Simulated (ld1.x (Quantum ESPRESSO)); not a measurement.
**Beryllium: generating and testing a PAW potential**

Do these settings give a usable potential? It is generated, then checked for transferability, scattering, ghosts and hardness.

Method: ld1.x (Quantum ESPRESSO) 7.5, LDA (PW92), scalar-relativistic.

## (1) The design

The settings as typed:

* element: beryllium (Be, Z = 4)
* type: PAW
* frozen core: none
* valence charge: 4
* reference configuration: 1s2 2s2 2p0
* partial waves: 1s (bound): rcut 0.65, rcutus 0.75 bohr; 2s (bound): rcut 0.65, rcutus 0.75 bohr; 2p (bound, empty): rcut 3.50, rcutus 4.65 bohr; 2p channel at 0.6 Ry: rcut 3.50, rcutus 4.65 bohr; 3d channel at 0.1 Ry: rcut 3.05, rcutus 3.70 bohr
* local potential: all-electron potential smoothed inside 2.25 bohr (lloc = -1)
* core correction: not asked for
* augmentation charge: BESSEL, radius 0.55 bohr

The outer shells as boxes (Hund's rule for the drawing; the calculation is spin-unpolarised):

```
1s [↑↓]
2s [↑↓]
2p [  ][  ][  ]
```

## (2) Generation

Input file Be.in:

```
 &input
   title='Be', zed=4., rel=1, dft='PW', iswitch=3,
   config='[He] 2s2 2p0 3d-2',
   nld=3, rlderiv=5.05, eminld=-10.0, emaxld=5.0, deld=0.04
 /
 &inputp
   pseudotype=3, lpaw=.true., tm=.true., lloc=-1, rcloc=2.25,
   nlcc=.false.,
   which_augfun='BESSEL', rmatch_augfun=0.55,
   file_pseudopw='Be.UPF', file_wfcaegen='ae.wfc', file_wfcncgen='nc.wfc', file_beta='beta', file_chi='chi', file_wfcusgen='us.wfc'
 /
5
1S  1  0   2.00   0.00  0.65  0.75  0.0
2S  2  0   2.00   0.00  0.65  0.75  0.0
2P  2  1   0.00   0.00  3.50  4.65  0.0
2P  2  1   0.00   0.60  3.50  4.65  0.0
3D  3  2  -2.00   0.10  3.05  3.70  0.0
 &test
   configts(1)='1s2 2s2 2p0'
 /
```

Command:

```
$ ld1.x < Be.in > Be.out
```

The output, Be.out (without the banner and most projector matrices):

```text
     Program LD1 v.7.5

     !!!!!!!!!!!!!!!!!!! WARNING !!!!!!!!!!!!!!!!!!!!!!!
     Message from routine ld1_readin:
     US requires at least two energies per channel 3D
     !!!!!!!!!!!!!!!!!!!!!!!!!!!!!!!!!!!!!!!!!!!!!!!!!!!
     --------------------------- All-electron run ----------------------------

     Be
     scalar relativistic calculation

     atomic number is  4.00
     dft =PW   lsd =0 sic =0 latt =0  beta=0.20 tr2=1.0E-14
     Exchange-correlation= PW
                           (   1   4   0   0   0   0   0)
     mesh =1041 r(mesh) = 100.85720 a.u. xmin = -7.00 dx = 0.01250
     1 Ry =  13.60569312 eV, c = 137.03599908

     n l     nl                  e(Ry)          e(Ha)          e(eV)
     1 0     1S 1( 2.00)        -7.7134        -3.8567      -104.9464
     2 0     2S 1( 2.00)        -0.4116        -0.2058        -5.6002
     2 1     2P 1( 0.00)        -0.1543        -0.0772        -2.1000

     final scf error:  6.9E-15 reached in  16 iterations

     Etot =     -28.898536 Ry,     -14.449268 Ha,    -393.184614 eV

     Ekin =      28.633560 Ry,      14.316780 Ha,     389.579430 eV
     Encl =     -66.735906 Ry,     -33.367953 Ha,    -907.988253 eV
     Eh   =      14.233125 Ry,       7.116562 Ha,     193.651525 eV
     Exc  =      -5.029315 Ry,      -2.514657 Ha,     -68.427316 eV

     normalization and overlap integrals

     s(1S/1S) =  1.000000  <r> =   0.4250  <r2> =    0.2465  r(max) =   0.2695
     s(2S/2S) =  1.000000  <r> =   2.6194  <r2> =    8.2549  r(max) =   2.0415
     s(2P/2P) =  1.000000  <r> =   3.1863  <r2> =   12.9353  r(max) =   2.2846

     ------------------------ End of All-electron run ------------------------

     --------------------- Generating PAW atomic setup --------------------

      Generating local potential from pseudized AE potential:
      Matching radius rcloc =   2.2500

      Local pseudo, rcloc= 2.256 Estimated cut-off energy=     4.63 Ry

      Computing core charge for PAW:
      Integrated core pseudo-charge :   0.00
      Wfc-us  1S rcutus= 0.751  Estimated cut-off energy=    89.16 Ry
      Wfc-us  2S rcutus= 0.751  Estimated cut-off energy=   187.70 Ry
      Wfc-us  2P rcutus= 4.659  Estimated cut-off energy=     3.71 Ry
      Wfc-us  2P rcutus= 4.659  Estimated cut-off energy=     3.48 Ry
      Wfc-us  3D rcutus= 3.720  Estimated cut-off energy=     7.49 Ry

     Required augmentation: BESSEL   radius:    0.550000
     Suggested rho cutoff for augmentation: 320.73 Ry

     Estimated PAW energy =  -28.898536 Ryd

     The PAW screened D coefficients
   -11.21671    -2.03002     0.00000     0.00000     0.00000
    -2.03002    -0.76672     0.00000     0.00000     0.00000
     0.00000     0.00000    -0.10206    -0.01084     0.00000
     0.00000     0.00000    -0.01084     0.09966     0.00000
     0.00000     0.00000     0.00000     0.00000    -0.00126

     The PAW descreened D coefficients (US)
   -10.70866    -2.05543     0.00000     0.00000     0.00000
    -2.05543    -0.79747     0.00000     0.00000     0.00000
     0.00000     0.00000     2.15623     1.82617     0.00000
     0.00000     0.00000     1.82617     0.91477     0.00000
     0.00000     0.00000     0.00000     0.00000    -0.02368

     ------------------- End of pseudopotential generation -------------------

     [... the all-electron block is printed once more ...]


     Computing logarithmic derivative in   5.05296

       Warning: n=1, l=0 expected 0 nodes, found 1
       Setting wfc to zero for this iteration
       (This warning will only be printed once per wavefunction)

     Computing logarithmic derivative in   5.05296
     Computing the partial wave expansion
     R is outside the sphere for l=    0 j= 0.00
     R is outside the sphere for l=    0 j= 0.00
     R is outside the sphere for l=    1 j= 0.00
     R is outside the sphere for l=    1 j= 0.00
     R is outside the sphere for l=    2 j= 0.00

     ---------------------- Testing the pseudopotential ----------------------

     Be
     scalar relativistic calculation

     atomic number is  4.00   valence charge is  4.00
     dft = SLA  PW   NOGX NOGC   lsd =0 sic =0 latt =0  beta=0.20 tr2=1.0E-14
     mesh =1041 r(mesh) = 100.85720 xmin = -7.00 dx = 0.01250

     n l     nl             e AE (Ry)        e PS (Ry)    De AE-PS (Ry)
     1 0     1S   1( 2.00)       -7.71342       -7.71334       -0.00007
     2 0     2S   1( 2.00)       -0.41161       -0.41160       -0.00000
     2 1     2P   1( 0.00)       -0.15435       -0.15437        0.00002

     eps = 1.7E-15  iter =  4

     Etot =     -28.898536 Ry,     -14.449268 Ha,    -393.184614 eV
     Etotps =   -28.898538 Ry,     -14.449269 Ha,    -393.184638 eV

     Ekin =      28.634236 Ry,      14.317118 Ha,     389.588628 eV
     Encl =     -66.736698 Ry,     -33.368349 Ha,    -907.999029 eV
     Ehrt =      14.233300 Ry,       7.116650 Ha,     193.653918 eV
     Ecxc =      -5.029377 Ry,      -2.514688 Ha,     -68.428156 eV

     ---------------------- End of pseudopotential test ----------------------
```

Run time: 1.2 s. Hardware: 1 thread of Neoverse-V2, shared host. (Generation and the later configuration tests together.)

All-electron and pseudo partial waves u(r) = r·R(r), from the program's wave files:

```
r (bohr)   1s AE   1s PS    2s AE    2s PS
   0.233  1.3661  0.9423  -0.2548  -0.3067
   0.465  1.1685  1.1120  -0.1200  -0.1512
   0.698  0.7771  0.7772   0.0903   0.0902
   0.930  0.4718  0.4718   0.2808   0.2808
   1.162  0.2739  0.2739   0.4283   0.4283
   1.395  0.1547  0.1547   0.5314   0.5314
   1.628  0.0859  0.0859   0.5948   0.5948
   1.860  0.0473  0.0473   0.6255   0.6255
   2.093  0.0257  0.0257   0.6315   0.6315
   2.325  0.0140  0.0140   0.6192   0.6192
   2.558  0.0075  0.0075   0.5942   0.5942
   2.790  0.0040  0.0040   0.5609   0.5609
   3.023  0.0022  0.0022   0.5224   0.5224
   3.255  0.0012  0.0012   0.4817   0.4817
   3.488  0.0006  0.0006   0.4401   0.4401
   3.720  0.0003  0.0003   0.3994   0.3994
   3.953  0.0002  0.0002   0.3601   0.3601
   4.185  0.0001  0.0001   0.3232   0.3232
   4.418  0.0000  0.0000   0.2885   0.2885
   4.650  0.0000  0.0000   0.2567   0.2567
   4.883  0.0000  0.0000   0.2275   0.2275
   5.115  0.0000  0.0000   0.2011   0.2011
   5.348  0.0000  0.0000   0.1772   0.1772
   5.580  0.0000  0.0000   0.1559   0.1559
   5.813  0.0000  0.0000   0.1367   0.1367
   6.045  0.0000  0.0000   0.1198   0.1198
```

## (3) Transferability test

Input file Be.test.in:

```
 &input
   title='Be', zed=4., rel=1, dft='PW', iswitch=2,
   config='[He] 2s2 2p0 3d-2'
 /
 &test
   file_pseudo='Be.UPF', nconf=10,
   configts(1)='1s2 2s2 2p0',
   configts(2)='1s2 2s1 2p0',
   configts(3)='1s2 2s0 2p0',
   configts(4)='1s2 2s1.5 2p0',
   configts(5)='1s2 2s0 2p1',
   configts(6)='1s1 2s2 2p0',
   configts(7)='1s2 2s0 2p2',
   configts(8)='1s2 2s1 2p1',
   configts(9)='1s2 2s1 2p0', lsdts(9)=1,
   configts(10)='1s2 2s1.5 2p0', lsdts(10)=1
 /
```

Command:

```
$ ld1.x < Be.test.in > Be.test.out
```

Be.test.out, the pseudopotential blocks, each with the warnings that came before it:

```text
     Warning: n=1, l=0 expected 0 nodes, found 1
     ---------------------- Testing the pseudopotential ----------------------

     Be
     scalar relativistic calculation

     atomic number is  4.00   valence charge is  4.00
     dft =SLA  PW   NOGX NOGC   lsd =0 sic =0 latt =0  beta=0.20 tr2=1.0E-14
     mesh =1041 r(mesh) = 100.85720 xmin = -7.00 dx = 0.01250

     n l     nl             e AE (Ry)        e PS (Ry)    De AE-PS (Ry)
     1 0     1S   1( 2.00)       -7.71342       -7.71334       -0.00007
     2 0     2S   1( 2.00)       -0.41161       -0.41160       -0.00000
     2 1     2P   1( 0.00)       -0.15435       -0.15437        0.00002

     eps = 1.7E-15  iter =  4

     Etot =     -28.898536 Ry,     -14.449268 Ha,    -393.184614 eV
     Etotps =   -28.898538 Ry,     -14.449269 Ha,    -393.184638 eV

     Ekin =      28.634236 Ry,      14.317118 Ha,     389.588628 eV
     Encl =     -66.736698 Ry,     -33.368349 Ha,    -907.999029 eV
     Ehrt =      14.233300 Ry,       7.116650 Ha,     193.653918 eV
     Ecxc =      -5.029377 Ry,      -2.514688 Ha,     -68.428156 eV

     ---------------------- End of pseudopotential test ----------------------

     ---------------------- Testing the pseudopotential ----------------------

     Be
     [...]
     n l     nl             e AE (Ry)        e PS (Ry)    De AE-PS (Ry)
     1 0     1S   1( 2.00)       -8.55697       -8.55791        0.00094
     2 0     2S   1( 1.00)       -1.00256       -1.00263        0.00007
     2 1     2P   1( 0.00)       -0.72159       -0.73368        0.01208  !

     eps = 9.9E-15  iter =  8

     Etot =     -28.199339 Ry,     -14.099670 Ha,    -383.671556 eV
     Etotps =   -28.199304 Ry,     -14.099652 Ha,    -383.671075 eV
     dEtot_ae =       0.699197 Ry
     dEtot_ps =       0.699234 Ry,   Delta E=      -0.000037 Ry

     [...]
     ---------------------- End of pseudopotential test ----------------------

     Warning: n=2, l=1 expected 0 nodes, found 1
     ---------------------- Testing the pseudopotential ----------------------

     Be
     [...]
     n l     nl             e AE (Ry)        e PS (Ry)    De AE-PS (Ry)
     1 0     1S   1( 2.00)       -9.61388       -9.61512        0.00124
     2 0     2S   1( 0.00)       -1.49547       -1.49503       -0.00044
     2 1     2P   1( 0.00)       -1.24175       -1.22156       -0.02019  !

     eps = 1.5E-15  iter =  9

     Etot =     -26.893060 Ry,     -13.446530 Ha,    -365.898722 eV
     Etotps =   -26.893027 Ry,     -13.446513 Ha,    -365.898268 eV
     dEtot_ae =       2.005476 Ry
     dEtot_ps =       2.005511 Ry,   Delta E=      -0.000035 Ry

     [...]
     ---------------------- End of pseudopotential test ----------------------

     ---------------------- Testing the pseudopotential ----------------------

     Be
     [...]
     n l     nl             e AE (Ry)        e PS (Ry)    De AE-PS (Ry)
     1 0     1S   1( 2.00)       -8.10523       -8.10563        0.00040
     2 0     2S   1( 1.50)       -0.69522       -0.69526        0.00003
     2 1     2P   1( 0.00)       -0.42138       -0.42674        0.00536  !

     eps = 6.1E-15  iter =  6

     Etot =     -28.623038 Ry,     -14.311519 Ha,    -389.436273 eV
     Etotps =   -28.623031 Ry,     -14.311516 Ha,    -389.436176 eV
     dEtot_ae =       0.275498 Ry
     dEtot_ps =       0.275507 Ry,   Delta E=      -0.000009 Ry

     [...]
     ---------------------- End of pseudopotential test ----------------------

     BEWARE! Errors in PS-KS equations
     Warning: n=2, l=0 expected 1 nodes, found 2
     ---------------------- Testing the pseudopotential ----------------------

     Be
     [...]
     n l     nl             e AE (Ry)        e PS (Ry)    De AE-PS (Ry)
     1 0     1S   1( 2.00)       -8.58853       -9.61512        1.02659  !
     2 0     2S   1( 0.00)       -1.00791       -1.31029        0.30237  !
     2 1     2P   1( 1.00)       -0.72833       -0.73197        0.00364

     eps = 1.1E-15  iter = 14

     Etot =     -27.919073 Ry,     -13.959536 Ha,    -379.858338 eV
     Etotps =   -27.624995 Ry,     -13.812498 Ha,    -375.857208 eV
     dEtot_ae =       0.979463 Ry
     dEtot_ps =       1.273543 Ry,   Delta E=      -0.294079 Ry

     [...]
     ---------------------- End of pseudopotential test ----------------------

     ---------------------- Testing the pseudopotential ----------------------

     Be
     [...]
     n l     nl             e AE (Ry)        e PS (Ry)    De AE-PS (Ry)
     1 0     1S   1( 1.00)      -10.98509      -11.00935        0.02426  !
     2 0     2S   1( 2.00)       -1.31459       -1.31494        0.00035
     2 1     2P   1( 0.00)       -1.04043       -1.20360        0.16316  !

     eps = 5.3E-17  iter =  9

     Etot =     -19.583888 Ry,      -9.791944 Ha,    -266.452373 eV
     Etotps =   -19.570436 Ry,      -9.785218 Ha,    -266.269346 eV
     dEtot_ae =       9.314648 Ry
     dEtot_ps =       9.328102 Ry,   Delta E=      -0.013454 Ry

     [...]
     ---------------------- End of pseudopotential test ----------------------

     BEWARE! Errors in PS-KS equations
     ---------------------- Testing the pseudopotential ----------------------

     Be
     [...]
     n l     nl             e AE (Ry)        e PS (Ry)    De AE-PS (Ry)
     1 0     1S   1( 2.00)       -7.88986       -7.62187       -0.26800  !
     2 0     2S   1( 0.00)       -0.48129       -0.48129        0.00000
     2 1     2P   1( 2.00)       -0.21935       -0.22307        0.00373

     eps = 1.5E-18  iter = 22

     Etot =     -28.378983 Ry,     -14.189492 Ha,    -386.115735 eV
     Etotps =   -15.689877 Ry,      -7.844939 Ha,    -213.471656 eV
     dEtot_ae =       0.519553 Ry
     dEtot_ps =      13.208661 Ry,   Delta E=     -12.689108 Ry

     [...]
     ---------------------- End of pseudopotential test ----------------------

     ---------------------- Testing the pseudopotential ----------------------

     Be
     [...]
     n l     nl             e AE (Ry)        e PS (Ry)    De AE-PS (Ry)
     1 0     1S   1( 2.00)       -7.80926       -7.68302       -0.12623  !
     2 0     2S   1( 1.00)       -0.45098       -0.42087       -0.03010  !
     2 1     2P   1( 1.00)       -0.19109       -0.21468        0.02359  !

     eps = 9.8E-16  iter = 23

     Etot =     -28.639966 Ry,     -14.319983 Ha,    -389.666582 eV
     Etotps =   -28.667580 Ry,     -14.333790 Ha,    -390.042302 eV
     dEtot_ae =       0.258571 Ry
     dEtot_ps =       0.230957 Ry,   Delta E=       0.027613 Ry

     [...]
     ---------------------- End of pseudopotential test ----------------------

     ---------------------- Testing the pseudopotential ----------------------

     Be
     [...]
     n l     nl             e AE (Ry)        e PS (Ry)    De AE-PS (Ry)
     1 0     1S   1( 1.00)       -8.56086       -8.56155        0.00070
     2 0     2S   1( 1.00)       -1.05113       -1.05119        0.00006
     2 1     2P   1( 0.00)       -0.76579       -0.78068        0.01490  !
     1 0     1S   2( 1.00)       -8.52433       -8.52534        0.00101
     2 0     2S   2( 0.00)       -0.87812       -0.87816        0.00003
     2 1     2P   2( 0.00)       -0.60866       -0.61360        0.00494

     eps = 7.1E-16  iter =  9

     Etot =     -28.234845 Ry,     -14.117422 Ha,    -384.154631 eV
     Etotps =   -28.234811 Ry,     -14.117406 Ha,    -384.154177 eV
     dEtot_ae =       0.663691 Ry
     dEtot_ps =       0.663727 Ry,   Delta E=      -0.000035 Ry

     [...]
     ---------------------- End of pseudopotential test ----------------------

     ---------------------- Testing the pseudopotential ----------------------

     Be
     [...]
     n l     nl             e AE (Ry)        e PS (Ry)    De AE-PS (Ry)
     1 0     1S   1( 1.00)       -8.11053       -8.11087        0.00034
     2 0     2S   1( 1.00)       -0.71785       -0.71788        0.00003
     2 1     2P   1( 0.00)       -0.44124       -0.44722        0.00598  !
     1 0     1S   2( 1.00)       -8.09447       -8.09490        0.00044
     2 0     2S   2( 0.50)       -0.66623       -0.66626        0.00003
     2 1     2P   2( 0.00)       -0.39599       -0.40066        0.00467

     eps = 6.5E-15  iter =  7

     Etot =     -28.629443 Ry,     -14.314722 Ha,    -389.523421 eV
     Etotps =   -28.629436 Ry,     -14.314718 Ha,    -389.523320 eV
     dEtot_ae =       0.269093 Ry
     dEtot_ps =       0.269102 Ry,   Delta E=      -0.000009 Ry

     [...]
     ---------------------- End of pseudopotential test ----------------------
```

2 tests gave no usable energy difference (1s2 2s0 2p1; 1s2 2s0 2p2).

Energies count from the reference configuration 1s2 2s2 2p0; the error is all-electron less pseudo. Spin-polarised rows fill open shells by Hund's rule and count from the unpolarised reference. A star marks tests that logged a warning.

```csv
valence configuration,charge,ΔE all-electron (eV),error AE − PS (meV)
1s2 2s1 2p0,+1,9.513,-0.5
1s2 2s0 2p0 *,+2,27.286,-0.5
1s2 2s1.5 2p0,+0.5,3.748,-0.1
1s1 2s2 2p0,+1,126.732,-183
1s2 2s1 2p1,0,3.518,+376
1s2 2s1 2p0 (spin-polarised),+1,9.030,-0.5
1s2 2s1.5 2p0 (spin-polarised),+0.5,3.661,-0.1
```

## (4) Scattering by logarithmic derivatives

Taken from the files of the generation run. The phase is arctan(r·u′/u) with u = r·R, unwrapped, with energies in Ry. A pole is an energy at which the radial function vanishes at the test radius. The pseudo phase is shifted by a multiple of π to meet the all-electron one at the reference energy. Levels narrower than the energy grid can be missing from the poles. Left out: d, where the overlap operator is not positive , so their phases aren't trusted. The last column is the largest difference on the grid between −1 and +1 Ry.

```tsv
channel	radius (bohr)	reference (Ry)	poles AE	poles PS	window around the reference with phases within 0.05 rad (Ry)	largest difference near zero (rad)
s	5.05	-0.41	-0.35, 1.07, 3.38	-0.35, 1.07, 3.40	below 2.0	0.003
p	5.05	-0.15	-0.06, 1.16, 3.21	-0.06, 1.12, 2.93	below 1.4	0.009
```

Phases (rad) along the scan:

```
E (Ry)     p AE     p PS    s AE    s PS
-10.00    1.508    1.508   1.508   1.508
 -9.52    1.506    1.506   1.506   1.506
 -9.04    1.505    1.505   1.504   1.504
 -8.56    1.503    1.503   1.502   1.502
 -8.08    1.501    1.501   1.500   1.500
 -7.60    1.499    1.499   1.498   1.498
 -7.12    1.496    1.496   1.496   1.496
 -6.64    1.494    1.494   1.493   1.493
 -6.16    1.490    1.490   1.490   1.490
 -5.68    1.487    1.487   1.486   1.486
 -5.20    1.483    1.483   1.482   1.482
 -4.72    1.479    1.479   1.478   1.478
 -4.24    1.474    1.474   1.473   1.473
 -3.76    1.468    1.467   1.466   1.466
 -3.28    1.460    1.460   1.458   1.458
 -2.80    1.450    1.450   1.448   1.448
 -2.32    1.438    1.438   1.435   1.435
 -1.84    1.421    1.420   1.416   1.416
 -1.36    1.394    1.393   1.386   1.386
 -0.88    1.344    1.343   1.321   1.321
 -0.40    1.160    1.157  -1.341  -1.341
  0.08   -1.784   -1.788  -2.094  -2.093
  0.56   -3.947   -3.947  -4.383  -4.382
  1.04   -4.667   -4.678  -4.702  -4.702
  1.52   -4.831   -4.915  -4.845  -4.843
  2.00   -5.520   -7.471  -5.420  -5.390
  2.48   -7.670   -7.784  -7.629  -7.621
  2.96   -7.816   -7.858  -7.795  -7.792
  3.44   -7.885   -7.911  -7.862  -7.859
  3.92   -7.969   -7.979  -7.921  -7.917
  4.40   -8.370   -8.170  -8.036  -8.021
  4.88  -10.762  -10.257  -9.604  -9.105
```

## (5) Plane-wave convergence, by spherical Bessel functions

This step uses the generator's waves and projectors in a separate script. Basis: spherical Bessel functions vanishing at 20 bohr, q² up to the cutoff; potential fixed at the reference.

No cutoffs are read. The overlap operator is not positive in d (lowest eigenvalue -0.679), so the test is not defined there. The ghost test is not conclusive.

## (6) Results

| quantity | value |
| --- | --- |
| cutoffs | not determined |
| bound ghosts | not determined |
| largest test error (AE − PS), unpolarised tests | +376 meV, for 1s2 2s1 2p1 (2 tests unsolved) |
| largest phase difference near zero energy, channels read | 0.009 rad |
| lowest eigenvalue of the overlap (Bessel basis) | -0.679 (d) |

What this shows: The overlap operator is not positive definite in d, so a plane-wave run would break down once the basis is large enough. By total energies transferability is poor: the largest error is 376 meV on 3.5 eV, for 1s2 2s1 2p1. Of the tests 2 gave no usable energy difference, which is a warning in itself. No cutoffs are read. Ghosts could not be judged. Near zero energy the phases of the channels with partial waves that could be evaluated agree within 0.009 rad. These are tests on the free atom; a crystal test is still owed.
